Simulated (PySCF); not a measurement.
# GeN: basis, grid and Hamiltonian

The method stays; parts of the set-up, such as the basis or the Hamiltonian, are changed.

Computed with PySCF 2.14.0. Level: method and basis as typed in the scripts.

2 further runs of the same task are left out: 2 that didn't finish.

## Step 1: The starting structure

GeN: 2 atoms, charge 0, spin multiplicity 2.

Bond lengths: Ge1–N2 2.087 Å.

## Step 2: Base script

Input file input.py:

```python
from pyscf import gto, scf

mol = gto.M(
    atom='Ge 0 0 0; N 0 0 2.087',
    basis='aug-cc-pvdz',
    charge=0,
    spin=1,
    verbose=4,
)
mf = scf.UHF(mol)
mf.kernel()
mf.analyze()
print('orbital energies (hartree):', [e[max(0, n-3):n+3].round(4) for e, n in zip(mf.mo_energy, mol.nelec)])
```

The run is started by

```console
$ OMP_NUM_THREADS=1 python input.py
```

Its log is not repeated here.

In short: E(SCF) = -2129.635394 Eh, ⟨S²⟩ = 0.799, μ = 4.63 D.

The bond length is a typed value, not an optimised one.

## Step 3: Density fitting auto

Edit 1 changes density fitting: none → auto.

Changes to input.py since step 2:

```diff
@@ -10,2 +10,3 @@
 mf = scf.UHF(mol)
+mf = mf.density_fit()
 mf.kernel()
```

The run is started by

```console
$ OMP_NUM_THREADS=1 python input.py
```

What it wrote:

```text
PySCF version 2.14.0

[INPUT] verbose = 4
[INPUT] num. atoms = 2
[INPUT] num. electrons = 39
[INPUT] charge = 0
[INPUT] spin (= nelec alpha-beta = 2S) = 1
[INPUT] symmetry False subgroup None
[INPUT] Mole.unit = angstrom
[INPUT] Symbol           X                Y                Z      unit          X                Y                Z       unit  Magmom
[INPUT]  1 Ge     0.000000000000   0.000000000000   0.000000000000 AA    0.000000000000   0.000000000000   0.000000000000 Bohr   0.0
[INPUT]  2 N      0.000000000000   0.000000000000   2.087000000000 AA    0.000000000000   0.000000000000   3.943858421967 Bohr   0.0

nuclear repulsion = 56.7971706976905
number of shells = 17
number of NR pGTOs = 121
number of NR cGTOs = 59
basis = aug-cc-pvdz
ecp = {}

******** <class 'pyscf.df.df_jk.DFUHF'> ********
method = DFUHF
initial guess = minao
damping factor = 0
level_shift factor = 0
DIIS = <class 'pyscf.scf.diis.CDIIS'>
diis_start_cycle = 1
diis_space = 8
diis_damp = 0
SCF conv_tol = 1e-09
SCF conv_tol_grad = None
SCF max_cycles = 50
direct_scf = False
number electrons alpha = 20  beta = 19
Set gradient conv threshold to 3.16228e-05
******** <class 'pyscf.df.df.DF'> ********
auxbasis = aug-cc-pvdz-jkfit
init E= -2127.92653631497
[... the frontier-level lines of each cycle are left out ...]

cycle= 1 E= -2129.03825972363  delta_E= -1.11  |g|= 0.253  |ddm|= 0.941
cycle= 2 E= -2129.02344662855  delta_E= 0.0148  |g|= 0.342  |ddm|= 0.593
cycle= 3 E= -2129.09656923953  delta_E= -0.0731  |g|= 0.041  |ddm|= 0.278
cycle= 4 E= -2129.10016275403  delta_E= -0.00359  |g|= 0.0272  |ddm|= 0.0797
cycle= 5 E= -2129.10326926591  delta_E= -0.00311  |g|= 0.028  |ddm|= 0.0606
cycle= 6 E= -2129.10245674782  delta_E= 0.000813  |g|= 0.0269  |ddm|= 0.015
cycle= 7 E= -2129.09970269596  delta_E= 0.00275  |g|= 0.0202  |ddm|= 0.0896
cycle= 8 E= -2129.10097991791  delta_E= -0.00128  |g|= 0.0122  |ddm|= 0.0844
cycle= 9 E= -2129.10212083521  delta_E= -0.00114  |g|= 0.00943  |ddm|= 0.0834
cycle= 10 E= -2129.10208733681  delta_E= 3.35e-05  |g|= 0.00771  |ddm|= 0.0453
cycle= 11 E= -2129.10256395365  delta_E= -0.000477  |g|= 0.00364  |ddm|= 0.061
cycle= 12 E= -2129.10265031087  delta_E= -8.64e-05  |g|= 0.00185  |ddm|= 0.0365
cycle= 13 E= -2129.10266604011  delta_E= -1.57e-05  |g|= 0.00141  |ddm|= 0.00671
cycle= 14 E= -2129.10268092067  delta_E= -1.49e-05  |g|= 0.00101  |ddm|= 0.0088
cycle= 15 E= -2129.10269547692  delta_E= -1.46e-05  |g|= 0.000511  |ddm|= 0.0144
cycle= 16 E= -2129.10269847517  delta_E= -3e-06  |g|= 0.000451  |ddm|= 0.00585
cycle= 17 E= -2129.10269875557  delta_E= -2.8e-07  |g|= 0.000447  |ddm|= 0.00045
cycle= 18 E= -2129.10269855835  delta_E= 1.97e-07  |g|= 0.000365  |ddm|= 0.00136
cycle= 19 E= -2129.1026982402  delta_E= 3.18e-07  |g|= 7.73e-05  |ddm|= 0.00306
cycle= 20 E= -2129.1026982414  delta_E= -1.2e-09  |g|= 1.29e-05  |ddm|= 0.000408
cycle= 21 E= -2129.10269824195  delta_E= -5.5e-10  |g|= 7.47e-06  |ddm|= 5.6e-05
Extra cycle  E= -2129.10269824211  delta_E= -1.62e-10  |g|= 6.01e-06  |ddm|= 1.61e-05
converged SCF energy = -2129.10269824211  <S^2> = 0.7998607  2S+1 = 2.0492542
**** SCF Summaries ****
Total Energy =                       -2129.102698242113547
Nuclear Repulsion Energy =              56.797170697690461
One-electron Energy =                -3079.476138118524432
Two-electron Energy =                  893.576269178720509
Two-electron Coulomb Energy =          976.806578294503879
DFT Exchange-Correlation Energy =      -83.230309115783371
**** MO energy ****
                             alpha | beta                alpha | beta
MO #1   energy= -405.407190802771  | -405.407309331612  occ= 1 | 1
MO #2   energy= -52.3035152800277  | -52.3034892137144  occ= 1 | 1
MO #3   energy= -46.3926622728514  | -46.3924611238009  occ= 1 | 1
MO #4   energy= -46.3920173088454  | -46.3915415606912  occ= 1 | 1
MO #5   energy= -46.3901149187251  | -46.3910209094221  occ= 1 | 1
MO #6   energy= -15.6177742852506  | -15.5893228885518  occ= 1 | 1
MO #7   energy= -7.29865764475291  | -7.29875089435858  occ= 1 | 1
MO #8   energy= -5.27323609383207  | -5.27250610679012  occ= 1 | 1
MO #9   energy= -5.26927666996461  | -5.26771476215239  occ= 1 | 1
MO #10  energy= -5.26146069093331  | -5.26438099499745  occ= 1 | 1
MO #11  energy= -1.63077632449518  | -1.63027645197212  occ= 1 | 1
MO #12  energy= -1.62999223512979  | -1.62927704056527  occ= 1 | 1
MO #13  energy= -1.62323776063688  | -1.62343355191099  occ= 1 | 1
MO #14  energy= -1.61846655068013  | -1.61875451023425  occ= 1 | 1
MO #15  energy= -1.61793424595167  | -1.61856617708229  occ= 1 | 1
MO #16  energy= -1.00678819891401  | -0.877413291572894 occ= 1 | 1
MO #17  energy= -0.601935552746159 | -0.585972693428409 occ= 1 | 1
MO #18  energy= -0.465418518198387 | -0.342865082757887 occ= 1 | 1
MO #19  energy= -0.387177275994797 | -0.318452669715338 occ= 1 | 1
MO #20  energy= -0.312451174533659 | -0.0328471626607749 occ= 1 | 0
MO #21  energy= -0.019731585745558 | 0.0021729292845194 occ= 0 | 0
MO #22  energy= -0.00146501474415661 | 0.045433169432421  occ= 0 | 0
MO #23  energy= 0.0421013826813295 | 0.0663798224238281 occ= 0 | 0
MO #24  energy= 0.0649286910445439 | 0.0711913815825858 occ= 0 | 0
MO #25  energy= 0.0731224836443507 | 0.0776105719708107 occ= 0 | 0
MO #26  energy= 0.0742558543589861 | 0.122076905598515  occ= 0 | 0
MO #27  energy= 0.141273450380561  | 0.1543097322156    occ= 0 | 0
MO #28  energy= 0.186125583729162  | 0.187331855486911  occ= 0 | 0
MO #29  energy= 0.19177003808597   | 0.196657878457863  occ= 0 | 0
MO #30  energy= 0.192856683020177  | 0.19728335951404   occ= 0 | 0
MO #31  energy= 0.20625724152288   | 0.232435083579742  occ= 0 | 0
MO #32  energy= 0.233396016893062  | 0.257817600979211  occ= 0 | 0
MO #33  energy= 0.259876546711499  | 0.266896756187125  occ= 0 | 0
MO #34  energy= 0.268232837233842  | 0.304551864399109  occ= 0 | 0
MO #35  energy= 0.303861048909488  | 0.312308624584842  occ= 0 | 0
MO #36  energy= 0.336679587616825  | 0.351832366434309  occ= 0 | 0
MO #37  energy= 0.510420459652603  | 0.512896677248691  occ= 0 | 0
MO #38  energy= 0.516329356179229  | 0.51691642553711   occ= 0 | 0
MO #39  energy= 0.52002259796911   | 0.521763691193083  occ= 0 | 0
MO #40  energy= 0.646412052903152  | 0.650067123935817  occ= 0 | 0
MO #41  energy= 0.690514433818746  | 0.700593833000322  occ= 0 | 0
MO #42  energy= 0.690847686357078  | 0.700735933919927  occ= 0 | 0
MO #43  energy= 0.697337163007726  | 0.710695171097903  occ= 0 | 0
MO #44  energy= 0.713064494205472  | 0.71448834422429   occ= 0 | 0
MO #45  energy= 0.743082261153239  | 0.768673682446024  occ= 0 | 0
MO #46  energy= 0.743593049995586  | 0.769113226939313  occ= 0 | 0
MO #47  energy= 0.857112400748443  | 0.861025041228354  occ= 0 | 0
MO #48  energy= 0.916472726344018  | 0.940896730685789  occ= 0 | 0
MO #49  energy= 0.939942393829376  | 0.944806255938165  occ= 0 | 0
MO #50  energy= 0.990839024321463  | 1.00714990614561   occ= 0 | 0
MO #51  energy= 1.1629908455711    | 1.2370172298568    occ= 0 | 0
MO #52  energy= 1.23497929199849   | 1.29311879542338   occ= 0 | 0
MO #53  energy= 1.39452941125677   | 1.42504677004339   occ= 0 | 0
MO #54  energy= 1.88619306782896   | 1.91841668862066   occ= 0 | 0
MO #55  energy= 2.51399243369518   | 2.5858541464058    occ= 0 | 0
MO #56  energy= 2.51944924167702   | 2.58816643232129   occ= 0 | 0
MO #57  energy= 2.57697065722634   | 2.63736428541309   occ= 0 | 0
MO #58  energy= 2.62328440509375   | 2.66316660270114   occ= 0 | 0
MO #59  energy= 2.62678803568542   | 2.66716859672343   occ= 0 | 0

To work with the spin densities directly, `use mulliken_meta_spin()` only printing them here.

 ** Mulliken spin pop alpha/beta on meta-lowdin orthogonal AOs **
 ** Mulliken Spin Density (per AO)  **
spin_pop of  0 Ge 1s        0.00000
spin_pop of  0 Ge 2s        0.00000
spin_pop of  0 Ge 3s        0.00000
spin_pop of  0 Ge 4s        0.01342
spin_pop of  0 Ge 5s       -0.00110
spin_pop of  0 Ge 6s       -0.00043
spin_pop of  0 Ge 2px       0.00000
spin_pop of  0 Ge 2py       0.00000
spin_pop of  0 Ge 2pz      -0.00000
spin_pop of  0 Ge 3px       0.00000
spin_pop of  0 Ge 3py       0.00000
spin_pop of  0 Ge 3pz      -0.00000
spin_pop of  0 Ge 4px       0.11232
spin_pop of  0 Ge 4py       0.05596
spin_pop of  0 Ge 4pz      -0.16142
spin_pop of  0 Ge 5px       0.00043
spin_pop of  0 Ge 5py       0.00002
spin_pop of  0 Ge 5pz       0.00006
spin_pop of  0 Ge 6px       0.00004
spin_pop of  0 Ge 6py       0.00000
spin_pop of  0 Ge 6pz      -0.00018
spin_pop of  0 Ge 3dxy     -0.00000
spin_pop of  0 Ge 3dyz     -0.00000
spin_pop of  0 Ge 3dz^2     0.00001
spin_pop of  0 Ge 3dxz     -0.00001
spin_pop of  0 Ge 3dx2-y2   -0.00000
spin_pop of  0 Ge 4dxy      0.00000
spin_pop of  0 Ge 4dyz      0.00109
spin_pop of  0 Ge 4dz^2     0.00044
spin_pop of  0 Ge 4dxz     -0.00023
spin_pop of  0 Ge 4dx2-y2   -0.00002
spin_pop of  0 Ge 5dxy     -0.00000
spin_pop of  0 Ge 5dyz      0.00235
spin_pop of  0 Ge 5dz^2     0.00072
spin_pop of  0 Ge 5dxz     -0.00045
spin_pop of  0 Ge 5dx2-y2   -0.00003
spin_pop of  1 N 1s       -0.00000
spin_pop of  1 N 2s        0.00931
spin_pop of  1 N 3s       -0.00365
spin_pop of  1 N 4s       -0.00046
spin_pop of  1 N 2px      -0.08002
spin_pop of  1 N 2py       0.90492
spin_pop of  1 N 2pz       0.14482
spin_pop of  1 N 3px      -0.00311
spin_pop of  1 N 3py       0.00504
spin_pop of  1 N 3pz      -0.00129
spin_pop of  1 N 4px      -0.00018
spin_pop of  1 N 4py      -0.00000
spin_pop of  1 N 4pz       0.00009
spin_pop of  1 N 3dxy     -0.00001
spin_pop of  1 N 3dyz      0.00122
spin_pop of  1 N 3dz^2    -0.00009
spin_pop of  1 N 3dxz      0.00027
spin_pop of  1 N 3dx2-y2   -0.00009
spin_pop of  1 N 4dxy     -0.00001
spin_pop of  1 N 4dyz      0.00030
spin_pop of  1 N 4dz^2    -0.00004
spin_pop of  1 N 4dxz      0.00005
spin_pop of  1 N 4dx2-y2   -0.00004
 ** Mulliken Spin Density (per atom)  **
spin density of  0 Ge =      0.02299
spin density of  1 N =      0.97701
 ** Mulliken pop alpha/beta on meta-lowdin orthogonal AOs **
 ** Mulliken pop       alpha | beta **
pop of  0 Ge 1s        1.00000 | 1.00000
pop of  0 Ge 2s        0.99999 | 0.99999
pop of  0 Ge 3s        0.99991 | 0.99991
pop of  0 Ge 4s        0.93818 | 0.92476
pop of  0 Ge 5s        0.00237 | 0.00347
pop of  0 Ge 6s        0.00042 | 0.00085
pop of  0 Ge 2px       1.00000 | 1.00000
pop of  0 Ge 2py       1.00000 | 1.00000
pop of  0 Ge 2pz       1.00000 | 1.00000
pop of  0 Ge 3px       0.99998 | 0.99998
pop of  0 Ge 3py       0.99997 | 0.99997
pop of  0 Ge 3pz       0.99999 | 0.99999
pop of  0 Ge 4px       0.38095 | 0.26863
pop of  0 Ge 4py       0.06404 | 0.00808
pop of  0 Ge 4pz       0.35381 | 0.51523
pop of  0 Ge 5px       0.00133 | 0.00090
pop of  0 Ge 5py       0.00005 | 0.00003
pop of  0 Ge 5pz       0.00180 | 0.00174
pop of  0 Ge 6px       0.00026 | 0.00022
pop of  0 Ge 6py       0.00001 | 0.00001
pop of  0 Ge 6pz       0.00082 | 0.00099
pop of  0 Ge 3dxy      0.99999 | 1.00000
pop of  0 Ge 3dyz      0.99998 | 0.99998
pop of  0 Ge 3dz^2     0.99983 | 0.99982
pop of  0 Ge 3dxz      0.99995 | 0.99996
pop of  0 Ge 3dx2-y2    0.99999 | 1.00000
pop of  0 Ge 4dxy      0.00001 | 0.00000
pop of  0 Ge 4dyz      0.00116 | 0.00007
pop of  0 Ge 4dz^2     0.00243 | 0.00199
pop of  0 Ge 4dxz      0.00211 | 0.00235
pop of  0 Ge 4dx2-y2    0.00001 | 0.00002
pop of  0 Ge 5dxy      0.00000 | 0.00001
pop of  0 Ge 5dyz      0.00258 | 0.00023
pop of  0 Ge 5dz^2     0.00112 | 0.00040
pop of  0 Ge 5dxz      0.00717 | 0.00762
pop of  0 Ge 5dx2-y2    0.00002 | 0.00006
pop of  1 N 1s        0.99999 | 1.00000
pop of  1 N 2s        0.94433 | 0.93502
pop of  1 N 3s        0.00325 | 0.00689
pop of  1 N 4s        0.00166 | 0.00211
pop of  1 N 2px       0.59241 | 0.67243
pop of  1 N 2py       0.92508 | 0.02016
pop of  1 N 2pz       0.74351 | 0.59870
pop of  1 N 3px       0.01300 | 0.01611
pop of  1 N 3py       0.00552 | 0.00048
pop of  1 N 3pz       0.00344 | 0.00473
pop of  1 N 4px       0.00099 | 0.00117
pop of  1 N 4py       0.00003 | 0.00004
pop of  1 N 4pz       0.00028 | 0.00019
pop of  1 N 3dxy      0.00008 | 0.00009
pop of  1 N 3dyz      0.00126 | 0.00004
pop of  1 N 3dz^2     0.00173 | 0.00183
pop of  1 N 3dxz      0.00150 | 0.00123
pop of  1 N 3dx2-y2    0.00063 | 0.00072
pop of  1 N 4dxy      0.00000 | 0.00001
pop of  1 N 4dyz      0.00031 | 0.00001
pop of  1 N 4dz^2     0.00039 | 0.00043
pop of  1 N 4dxz      0.00034 | 0.00030
pop of  1 N 4dx2-y2    0.00001 | 0.00005
In total            20.00000 | 19.00000
 ** Mulliken atomic charges   ( Nelec_alpha | Nelec_beta ) **
charge of  0Ge =      0.50250  (    15.76025     15.73725 )
charge of  1N =     -0.50250  (     4.23975      3.26275 )
Dipole moment(X, Y, Z, Debye):  0.00000,  0.00000, -4.59073
orbital energies (hartree): [array([-0.4654, -0.3872, -0.3125, -0.0197, -0.0015,  0.0421]), array([-0.586 , -0.3429, -0.3185, -0.0328,  0.0022,  0.0454])]
```

It took 1.3 s on 1 thread of Arm Neoverse V2, shared host.

Result: E(SCF) = -2129.102698 Eh (+14.4954 eV from the base), ⟨S²⟩ = 0.800, μ = 4.59 D.

Fitting should move the energy by under a millihartree an atom: this set doesn't cover the cores, and the row isn't comparable.

(Continued in part 2 of 4.)
